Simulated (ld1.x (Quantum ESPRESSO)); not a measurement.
# Sr: generating and testing a TM potential

Aim: build the potential from the settings below, then test how well it stands in for the atom: other configurations, scattering, ghost states and the plane-wave cutoff that it needs.

Method: ld1.x (Quantum ESPRESSO) 7.5, PBE, scalar-relativistic.

## (1) The atom and the settings

Typed settings, in words:

| Item | Value |
| --- | --- |
| element | strontium (Sr, Z = 38) |
| type | norm-conserving Troullier–Martins (Kleinman–Bylander form) |
| frozen core | [Kr] |
| valence charge | 2 |
| reference configuration | 4d0 5s2 5p0 |
| partial waves | 5s (bound): rc 2.95 bohr; 5p (bound, empty): rc 4.20 bohr; 4d (bound, empty): rc 2.75 bohr |
| local potential | the d channel |
| core correction | Bessel-smoothed model core inside 2.65 bohr |

The nodes and maxima of the atom's own shells, from an earlier all-electron run, set the scale for the radii.

All-electron outer shells of the reference configuration (PBE, scalar-relativistic, ld1.x):

```json
{"shell": "4s", "level (eV)": "-40.90", "outermost node (bohr)": "0.59", "outermost maximum (bohr)": "1.19"}
{"shell": "4p", "level (eV)": "-22.82", "outermost node (bohr)": "0.61", "outermost maximum (bohr)": "1.33"}
{"shell": "5s", "level (eV)": "-3.53", "outermost node (bohr)": "1.65", "outermost maximum (bohr)": "3.72"}
{"shell": "5p", "level (eV)": "-1.28", "outermost node (bohr)": "1.96", "outermost maximum (bohr)": "4.83"}
{"shell": "4d", "level (eV)": "-1.28", "outermost node (bohr)": "0.65", "outermost maximum (bohr)": "2.12"}
```

## (2) Generation

The input, Sr.in:

```
 &input
   title='Sr', zed=38., rel=1, dft='PBE', iswitch=3,
   config='[Kr] 4d0 5s2 5p0',
   nld=3, rlderiv=4.55, eminld=-2.0, emaxld=5.0, deld=0.02
 /
 &inputp
   pseudotype=2, tm=.true., lloc=2,
   nlcc=.true., new_core_ps=.true., rcore=2.65,
   file_pseudopw='Sr.UPF', file_wfcaegen='ae.wfc', file_wfcncgen='nc.wfc', file_beta='beta', file_chi='chi'
 /
3
5S  1  0   2.00   0.00  2.95  2.95  0.0
5P  2  1   0.00   0.00  4.20  4.20  0.0
4D  3  2   0.00   0.00  2.75  2.75  0.0
 &test
   configts(1)='4d0 5s2 5p0'
 /
```

Run with:

```bash
$ ld1.x < Sr.in > Sr.out
```

What the program wrote to Sr.out (without the banner and most projector matrices):

```text
     Program LD1 v.7.5
     --------------------------- All-electron run ----------------------------

     Sr
     scalar relativistic calculation

     atomic number is 38.00
     dft =PBE   lsd =0 sic =0 latt =0  beta=0.20 tr2=1.0E-14
     Exchange-correlation= PBE
                           (   1   4   3   4   0   0   0)
     mesh =1221 r(mesh) = 100.72700 a.u. xmin = -7.00 dx = 0.01250
     1 Ry =  13.60569312 eV, c = 137.03599908

     n l     nl                  e(Ry)          e(Ha)          e(eV)
     1 0     1S 1( 2.00)     -1171.3786      -585.6893    -15937.4181
     2 0     2S 1( 2.00)      -158.6122       -79.3061     -2158.0285
     2 1     2P 1( 6.00)      -140.9331       -70.4665     -1917.4921
     3 0     3S 1( 2.00)       -24.5324       -12.2662      -333.7798
     3 1     3P 1( 6.00)       -18.8270        -9.4135      -256.1538
     4 0     4S 1( 2.00)        -3.0061        -1.5030       -40.9001
     4 1     4P 1( 6.00)        -1.6774        -0.8387       -22.8219
     3 2     3D 1(10.00)        -9.4090        -4.7045      -128.0157
     4 2     4D 1( 0.00)        -0.0942        -0.0471        -1.2814
     5 0     5S 1( 2.00)        -0.2592        -0.1296        -3.5260
     5 1     5P 1( 0.00)        -0.0944        -0.0472        -1.2843

     final scf error:  6.2E-15 reached in  32 iterations

     Etot =   -6358.990249 Ry,   -3179.495124 Ha,  -86518.469900 eV

     Ekin =    6521.055645 Ry,    3260.527822 Ha,   88723.481941 eV
     Encl =  -15314.343636 Ry,   -7657.171818 Ha, -208362.259894 eV
     Eh   =    2644.142363 Ry,    1322.071181 Ha,   35975.389561 eV
     Exc  =    -209.844620 Ry,    -104.922310 Ha,   -2855.081508 eV

     normalization and overlap integrals

     s(1S/1S) =  1.000000  <r> =   0.0392  <r2> =    0.0021  r(max) =   0.0257
     s(2S/2S) =  1.000000  <r> =   0.1725  <r2> =    0.0351  r(max) =   0.1459
     s(2P/2P) =  1.000000  <r> =   0.1504  <r2> =    0.0277  r(max) =   0.1165
     s(3S/3S) =  1.000000  <r> =   0.4920  <r2> =    0.2779  r(max) =   0.4382
     s(3P/3P) =  1.000000  <r> =   0.4985  <r2> =    0.2901  r(max) =   0.4328
     s(4S/4S) =  1.000000  <r> =   1.3570  <r2> =    2.0936  r(max) =   1.1911
     s(4P/4P) =  1.000000  <r> =   1.5674  <r2> =    2.8342  r(max) =   1.3330
     s(3D/3D) =  1.000000  <r> =   0.4983  <r2> =    0.3028  r(max) =   0.3772
     s(4D/4D) =  1.000000  <r> =   3.5366  <r2> =   16.3130  r(max) =   2.1168
     s(5S/5S) =  1.000000  <r> =   4.3329  <r2> =   21.4037  r(max) =   3.7151
     s(5P/5P) =  1.000000  <r> =   5.9219  <r2> =   40.4549  r(max) =   4.8303

     ------------------------ End of All-electron run ------------------------

     --------------------- Generating NC pseudopotential ---------------------

      Generating local pot.: lloc=2, matching radius rcloc =   2.7500

      Computing core charge for nlcc:

       r > 2.65 : true rho core
      Core charge pseudized with two Bessel functions
      Integrated core pseudo-charge :   6.56

      Wfc   5S  rcut= 2.967  Using Troullier-Martins method

      Wfc   5P  rcut= 4.210  Using Troullier-Martins method

     ------------------- End of pseudopotential generation -------------------

     [... the all-electron block is printed once more ...]


     Computing logarithmic derivative in   4.56621
     Computing logarithmic derivative in   4.56621
     Computing the partial wave expansion
     R is outside the sphere for l=    0 j= 0.00
     R is outside the sphere for l=    1 j= 0.00
       no projector for channel:   2

     ---------------------- Testing the pseudopotential ----------------------

     Sr
     scalar relativistic calculation

     atomic number is 38.00   valence charge is  2.00
     dft =PBE   lsd =0 sic =0 latt =0  beta=0.20 tr2=1.0E-14
     mesh =1221 r(mesh) = 100.72700 xmin = -7.00 dx = 0.01250

     n l     nl             e AE (Ry)        e PS (Ry)    De AE-PS (Ry)
     3 2     4D   1( 0.00)       -0.09418       -0.09418       -0.00000
     1 0     5S   1( 2.00)       -0.25916       -0.25916       -0.00000
     2 1     5P   1( 0.00)       -0.09440       -0.09440       -0.00000

     eps = 2.0E-17  iter =  4

     Etot =   -6358.990249 Ry,   -3179.495124 Ha,  -86518.469900 eV
     Etotps =    -7.016023 Ry,      -3.508011 Ha,     -95.457850 eV

     Ekin =       0.280181 Ry,       0.140091 Ha,       3.812061 eV
     Encl =      -2.188050 Ry,      -1.094025 Ha,     -29.769942 eV
     Ehrt =       0.831138 Ry,       0.415569 Ha,      11.308204 eV
     Ecxc =      -6.392500 Ry,      -3.196250 Ha,     -86.974398 eV
     (Ecc =      -5.770159 Ry,      -2.885080 Ha,     -78.507014 eV)
     Epseu=       0.453209 Ry,       0.226605 Ha,       6.166225 eV

     ---------------------- End of pseudopotential test ----------------------
```

Run time: 1.6 s. Hardware: 1 thread of Neoverse-V1, shared host. (Generation and the later configuration tests together.)

All-electron and pseudo partial waves u(r) = r·R(r), from the program's wave files:

| r (bohr) | 5s AE | 5s PS | 4d AE | 4d PS |
| --- | --- | --- | --- | --- |
| 0.210 | 0.0127 | 0.0193 | -0.1651 | 0.0043 |
| 0.420 | 0.1305 | 0.0389 | -0.1723 | 0.0323 |
| 0.630 | -0.0492 | 0.0591 | -0.0187 | 0.0962 |
| 0.840 | -0.2017 | 0.0801 | 0.1510 | 0.1913 |
| 1.050 | -0.2430 | 0.1026 | 0.2903 | 0.2984 |
| 1.260 | -0.1956 | 0.1274 | 0.3911 | 0.3944 |
| 1.470 | -0.0987 | 0.1561 | 0.4572 | 0.4641 |
| 1.680 | 0.0164 | 0.1901 | 0.4960 | 0.5043 |
| 1.890 | 0.1303 | 0.2313 | 0.5151 | 0.5211 |
| 2.100 | 0.2326 | 0.2803 | 0.5207 | 0.5234 |
| 2.310 | 0.3191 | 0.3356 | 0.5176 | 0.5183 |
| 2.520 | 0.3889 | 0.3921 | 0.5090 | 0.5091 |
| 2.730 | 0.4428 | 0.4430 | 0.4971 | 0.4971 |
| 2.940 | 0.4827 | 0.4827 | 0.4833 | 0.4833 |
| 3.150 | 0.5105 | 0.5105 | 0.4688 | 0.4688 |
| 3.360 | 0.5281 | 0.5281 | 0.4538 | 0.4538 |
| 3.570 | 0.5367 | 0.5367 | 0.4385 | 0.4385 |
| 3.780 | 0.5376 | 0.5376 | 0.4229 | 0.4229 |
| 3.990 | 0.5320 | 0.5320 | 0.4069 | 0.4069 |
| 4.200 | 0.5209 | 0.5209 | 0.3905 | 0.3905 |
| 4.410 | 0.5055 | 0.5055 | 0.3739 | 0.3739 |
| 4.620 | 0.4867 | 0.4867 | 0.3572 | 0.3572 |
| 4.830 | 0.4654 | 0.4654 | 0.3404 | 0.3404 |
| 5.040 | 0.4423 | 0.4423 | 0.3237 | 0.3237 |
| 5.250 | 0.4180 | 0.4180 | 0.3073 | 0.3073 |
| 5.460 | 0.3933 | 0.3933 | 0.2912 | 0.2912 |

## (3) Testing the new file in other configurations

The input, Sr.test.in:

```
 &input
   title='Sr', zed=38., rel=1, dft='PBE', iswitch=2,
   config='[Kr] 4d0 5s2 5p0'
 /
 &test
   file_pseudo='Sr.UPF', nconf=8,
   configts(1)='4d0 5s2 5p0',
   configts(2)='4d0 5s1 5p0',
   configts(3)='4d0 5s1.5 5p0',
   configts(4)='4d0 5s1 5p1',
   configts(5)='4d0 5s0 5p2',
   configts(6)='4d1 5s0 5p0',
   configts(7)='4d1 5s1 5p0',
   configts(8)='4d0 5s0 5p1'
 /
```

Run with:

```bash
$ ld1.x < Sr.test.in > Sr.test.out
```

Sr.test.out, the pseudopotential blocks, each with the warnings that came before it:

```text
     ---------------------- Testing the pseudopotential ----------------------

     Sr
     scalar relativistic calculation

     atomic number is 38.00   valence charge is  2.00
     dft =PBE   lsd =0 sic =0 latt =0  beta=0.20 tr2=1.0E-14
     mesh =1221 r(mesh) = 100.72700 xmin = -7.00 dx = 0.01250

     n l     nl             e AE (Ry)        e PS (Ry)    De AE-PS (Ry)
     3 2     4D   1( 0.00)       -0.09418       -0.09418       -0.00000
     1 0     5S   1( 2.00)       -0.25916       -0.25916       -0.00000
     2 1     5P   1( 0.00)       -0.09440       -0.09440       -0.00000

     eps = 2.1E-17  iter =  4

     Etot =   -6358.990249 Ry,   -3179.495124 Ha,  -86518.469900 eV
     Etotps =    -7.016023 Ry,      -3.508011 Ha,     -95.457850 eV

     Ekin =       0.280181 Ry,       0.140091 Ha,       3.812061 eV
     Encl =      -2.188050 Ry,      -1.094025 Ha,     -29.769942 eV
     Ehrt =       0.831138 Ry,       0.415569 Ha,      11.308204 eV
     Ecxc =      -6.392500 Ry,      -3.196250 Ha,     -86.974398 eV
     (Ecc =      -5.770159 Ry,      -2.885080 Ha,     -78.507014 eV)
     Epseu=       0.453209 Ry,       0.226605 Ha,       6.166225 eV

     ---------------------- End of pseudopotential test ----------------------

     Warning: n=2, l=1 expected 0 nodes, found 1
     ---------------------- Testing the pseudopotential ----------------------

     Sr
     [...]
     n l     nl             e AE (Ry)        e PS (Ry)    De AE-PS (Ry)
     3 2     4D   1( 0.00)       -0.49904       -0.50187        0.00283
     1 0     5S   1( 1.00)       -0.61357       -0.61481        0.00124
     2 1     5P   1( 0.00)       -0.39857       -0.50944        0.11087  !

     eps = 7.8E-15  iter =  6

     Etot =   -6358.557701 Ry,   -3179.278851 Ha,  -86512.584789 eV
     Etotps =    -6.583050 Ry,      -3.291525 Ha,     -89.566960 eV
     dEtot_ae =       0.432548 Ry
     dEtot_ps =       0.432972 Ry,   Delta E=      -0.000425 Ry

     [...]
     ---------------------- End of pseudopotential test ----------------------

     ---------------------- Testing the pseudopotential ----------------------

     Sr
     [...]
     n l     nl             e AE (Ry)        e PS (Ry)    De AE-PS (Ry)
     3 2     4D   1( 0.00)       -0.28596       -0.28678        0.00083
     1 0     5S   1( 1.50)       -0.43071       -0.43100        0.00029
     2 1     5P   1( 0.00)       -0.24050       -0.26704        0.02653  !

     eps = 7.6E-15  iter =  6

     Etot =   -6358.818329 Ry,   -3179.409165 Ha,  -86516.130813 eV
     Etotps =    -6.844040 Ry,      -3.422020 Ha,     -93.117910 eV
     dEtot_ae =       0.171920 Ry
     dEtot_ps =       0.171982 Ry,   Delta E=      -0.000063 Ry

     [...]
     ---------------------- End of pseudopotential test ----------------------

     BEWARE! Errors in PS-KS equations
     ---------------------- Testing the pseudopotential ----------------------

     Sr
     [...]
     n l     nl             e AE (Ry)        e PS (Ry)    De AE-PS (Ry)
     3 2     4D   1( 0.00)       -0.15954       -0.15455       -0.00498
     1 0     5S   1( 1.00)       -0.30726       -0.61481        0.30755  !
     2 1     5P   1( 1.00)       -0.13417       -0.13417        0.00000

     eps = 5.7E-16  iter = 19

     Etot =   -6358.821266 Ry,   -3179.410633 Ha,  -86516.170764 eV
     Etotps =    -6.717217 Ry,      -3.358608 Ha,     -91.392391 eV
     dEtot_ae =       0.168983 Ry
     dEtot_ps =       0.298806 Ry,   Delta E=      -0.129822 Ry

     [...]
     ---------------------- End of pseudopotential test ----------------------

     BEWARE! Errors in PS-KS equations
     Warning: n=1, l=0 expected 0 nodes, found 1
     ---------------------- Testing the pseudopotential ----------------------

     Sr
     [...]
     n l     nl             e AE (Ry)        e PS (Ry)    De AE-PS (Ry)
     3 2     4D   1( 0.00)       -0.21958       -0.21731       -0.00227
     1 0     5S   1( 0.00)       -0.34784       -0.34784        0.00000
     2 1     5P   1( 2.00)       -0.16686       -0.16686        0.00000

     eps = 3.1E-30  iter =  3

     Etot =   -6358.644305 Ry,   -3179.322153 Ha,  -86513.763095 eV
     Etotps =    -6.103886 Ry,      -3.051943 Ha,     -83.047602 eV
     dEtot_ae =       0.345944 Ry
     dEtot_ps =       0.912136 Ry,   Delta E=      -0.566193 Ry

     [...]
     ---------------------- End of pseudopotential test ----------------------

     ---------------------- Testing the pseudopotential ----------------------

     Sr
     [...]
     n l     nl             e AE (Ry)        e PS (Ry)    De AE-PS (Ry)
     3 2     4D   1( 1.00)       -0.40920       -0.40310       -0.00610  !
     1 0     5S   1( 0.00)       -0.55275       -0.55407        0.00132
     2 1     5P   1( 0.00)       -0.35334       -0.37330        0.01996  !

     eps = 5.2E-15  iter =  7

     Etot =   -6358.428050 Ry,   -3179.214025 Ha,  -86510.820795 eV
     Etotps =    -6.449494 Ry,      -3.224747 Ha,     -87.749832 eV
     dEtot_ae =       0.562199 Ry
     dEtot_ps =       0.566529 Ry,   Delta E=      -0.004330 Ry

     [...]
     ---------------------- End of pseudopotential test ----------------------

     ---------------------- Testing the pseudopotential ----------------------

     Sr
     [...]
     n l     nl             e AE (Ry)        e PS (Ry)    De AE-PS (Ry)
     3 2     4D   1( 1.00)       -0.06696       -0.06548       -0.00148
     1 0     5S   1( 1.00)       -0.24182       -0.24405        0.00223
     2 1     5P   1( 0.00)       -0.08957       -0.09218        0.00261

     eps = 2.2E-15  iter = 11

     Etot =   -6358.819402 Ry,   -3179.409701 Ha,  -86516.145411 eV
     Etotps =    -6.842734 Ry,      -3.421367 Ha,     -93.100134 eV
     dEtot_ae =       0.170847 Ry
     dEtot_ps =       0.173289 Ry,   Delta E=      -0.002442 Ry

     [...]
     ---------------------- End of pseudopotential test ----------------------

     BEWARE! Errors in PS-KS equations
     ---------------------- Testing the pseudopotential ----------------------

     Sr
     [...]
     n l     nl             e AE (Ry)        e PS (Ry)    De AE-PS (Ry)
     3 2     4D   1( 0.00)       -0.56456       -0.73392        0.16937  !
     1 0     5S   1( 0.00)       -0.66104       -0.66104        0.00000
     2 1     5P   1( 1.00)       -0.44458       -0.44458        0.00000

     eps = 3.7E-30  iter =  3

     Etot =   -6358.341830 Ry,   -3179.170915 Ha,  -86509.647715 eV
     Etotps =    -6.214740 Ry,      -3.107370 Ha,     -84.555840 eV
     dEtot_ae =       0.648419 Ry
     dEtot_ps =       0.801283 Ry,   Delta E=      -0.152864 Ry

     [...]
     ---------------------- End of pseudopotential test ----------------------
```

3 tests gave no usable energy difference (4d0 5s1 5p1; 4d0 5s0 5p2; 4d0 5s0 5p1).

Excitation and ionisation energies from 4d0 5s2 5p0, with the error of the potential. A star marks tests that logged a warning.

```tsv
valence configuration	charge	ΔE all-electron (eV)	error AE − PS (meV)
4d0 5s1 5p0 *	+1	5.885	-5.8
4d0 5s1.5 5p0	+0.5	2.339	-0.9
4d1 5s0 5p0	+1	7.649	-59
4d1 5s1 5p0	0	2.324	-33
```

## (4) Logarithmic derivatives

Taken from the files of the generation run. The phase is arctan(r·u′/u) with u = r·R, unwrapped, with energies in Ry. A pole is an energy at which the radial function vanishes at the test radius. The pseudo phase is shifted by a multiple of π to meet the all-electron one at the reference energy. Levels narrower than the energy grid can be missing from the poles. The last column is the largest difference on the grid between −1 and +1 Ry.

| channel | radius (bohr) | reference (Ry) | poles AE | poles PS | window around the reference with phases within 0.05 rad (Ry) | largest difference near zero (rad) |
| --- | --- | --- | --- | --- | --- | --- |
| s | 4.57 | -0.26 | 0.23, 2.88 | 0.22, 2.27, 4.87 | below 0.9 | 0.047 |
| p | 4.57 | -0.09 | -1.66, 0.73, 3.53 | -0.39, 0.74, 3.25 | -0.3 to 1.7 | 3.133 |
| d | 4.57 | -0.09 | 0.07, 1.79, 4.76 | 0.07, 1.82, 4.88 | below 2.8 | 0.032 |

Phases (rad) along the scan:

| E (Ry) | p AE | p PS | s AE | s PS |
| --- | --- | --- | --- | --- |
| -2.00 | 1.400 | 1.403 | 1.396 | 1.398 |
| -1.52 | -1.758 | 1.373 | 1.360 | 1.360 |
| -1.04 | -1.817 | 1.318 | 1.286 | 1.286 |
| -0.56 | -1.952 | 1.173 | 0.976 | 0.976 |
| -0.08 | -2.978 | -2.978 | -1.315 | -1.316 |
| 0.40 | -4.559 | -4.552 | -1.639 | -1.645 |
| 0.88 | -4.758 | -4.753 | -1.833 | -1.879 |
| 1.36 | -4.907 | -4.907 | -2.974 | -3.940 |
| 1.84 | -5.528 | -5.755 | -4.462 | -4.598 |
| 2.32 | -7.535 | -7.617 | -4.632 | -4.723 |
| 2.80 | -7.752 | -7.787 | -4.703 | -4.840 |
| 3.28 | -7.827 | -7.858 | -4.755 | -5.540 |
| 3.76 | -7.877 | -7.917 | -4.817 | -7.648 |
| 4.24 | -7.928 | -8.008 | -4.950 | -7.787 |
| 4.72 | -8.011 | -8.441 | -6.133 | -7.841 |

## (5) Cutoff and ghost test in a Bessel basis

A separate test, outside the generator: the pseudo-atom's Hamiltonian at the reference potential is diagonalised in spherical Bessel functions j_l(qr) that vanish at 20 bohr, with q² up to the cutoff.

All-electron valence levels (Ry): 5s -0.2592, 5p -0.0944, 4d -0.0942. The lowest levels of each channel (Ry) by cutoff; the last column sums, over occupied levels, occupation times the distance from the level at 400 Ry. A positive value at high cutoff is not a bound level.

```csv
cutoff (Ry),s #1,s #2,p #1,p #2,d #1,f #1,Σ f·Δε (mRy)
6,-1.3316,-0.2564,-0.0943,0.0434,-0.0277,0.0906,5.5
8,-1.8664,-0.2586,-0.0944,-0.0665,-0.0537,0.0906,1.1
10,-2.0175,-0.2589,-0.2225,-0.0944,-0.0700,0.0906,0.6
12,-2.0762,-0.2589,-0.3121,-0.0944,-0.0820,0.0906,0.6
15,-2.0936,-0.2590,-0.3708,-0.0944,-0.0891,0.0906,0.4
400,-2.0986,-0.2592,-0.3893,-0.0944,-0.0942,0.0906,0.0
```

The sum stays within 10 mRy from 6 Ry or less and within 1 mRy from 10 Ry. The sum leaves out empty levels, which can need more. Ghost test: ghost states, bound below the all-electron valence or empty levels of the same l: s at -28.6 eV, p at -5.3 eV.

## (6) What came out

| quantity | value |
| --- | --- |
| cutoffs for 10 and 1 mRy, occupied levels | 6 Ry or less and 10 Ry |
| bound ghosts | s at -28.55 eV, p at -5.30 eV |
| largest test error (AE − PS) | -59 meV, for 4d1 5s0 5p0 (3 tests unsolved) |
| largest phase difference near zero energy, channels read | 3.133 rad |

What this shows: A bound ghost (s, p) makes it unfit for use: electrons can fall into a state that the atom doesn't have. By total energies transferability is fair where solved: the largest error is 59 meV on 7.6 eV, for 4d1 5s0 5p0. Of the tests 3 gave no usable energy difference, which is a warning in itself. It counts as soft on the atom at that tolerance, with 6 Ry or less needed at the looser tolerance. That counts occupied waves only; other projectors can need more. Of the channels read, p scatters worst near zero energy, by up to 3.13 rad. A step near π is an extra or missing state, not a misfit of shape. The pseudo curves have a pole with no partner nearby in the atom's: p at -0.39 Ry.
